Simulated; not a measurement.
# Be: structure types compared

Method: DFT PBEsol, scalar-relativistic, plane waves, PAW.

### 1 The starting structure

Symmetry: I4_1/amd, No. 141, tetragonal system. Conventional cell: a = 3.909 Å, b = 3.909 Å, c = 2.133 Å, α = 90.00°, β = 90.00°, γ = 90.00°. Be (site symmetry -4m2) has 6 Be at 2.03 to 2.13 Å as nearest neighbours.

Coordinates:

```cif
data_structure
_symmetry_space_group_name_H-M 'I4_1/amd:1'
_symmetry_Int_Tables_number 141
_cell_length_a 3.9094
_cell_length_b 3.9094
_cell_length_c 2.1327
_cell_angle_alpha 90.000
_cell_angle_beta 90.000
_cell_angle_gamma 90.000
_cell_volume 32.60
loop_
_atom_site_label
_atom_site_type_symbol
_atom_site_symmetry_multiplicity
_atom_site_Wyckoff_symbol
_atom_site_fract_x
_atom_site_fract_y
_atom_site_fract_z
_atom_site_occupancy
Be1 Be 4 a 0.00000 0.00000 0.00000 1
```

This is candidate A: beta-tin type (I4_1/amd, No. 141).

(A quick probe on a coarse mesh, which set the mesh and smearing, is not shown.)

### 3 Rough relaxation on the coarse mesh (candidate A)

Contents of input.yaml:

```yaml
crystal:
  lattice:
    - [-1.9547199018, 1.9547199018, 1.0663357895]
    - [1.9547199018, -1.9547199018, 1.0663357895]
    - [1.9547199018, 1.9547199018, -1.0663357895]
  atoms:
    - { symbol: Be, position: [0.0, 0.0, 0.0] }
    - { symbol: Be, position: [0.75, 0.25, 0.5] }
basis:
  ecutwfc: 420
kpoints:
  mp_grid: { grid: [8, 8, 8] }
hamiltonian:
  xc: pbesol
scf:
  occupations: { method: gaussian, width: 0.1 }
  lower_state_search: "off"
output:
  forces: true
  stress: true
  eigenvalues: true
relax:
  adjacent_minimum: "off"
  f_tol: 0.04
  max_steps: 70
  cell: { stress_tol: 0.4 }
```

**Question.** How long does this run take on 1 thread of an x86-64 CPU, shared host, and how much memory does it need?

About 4.1 s, with a peak of 0.4 GiB.
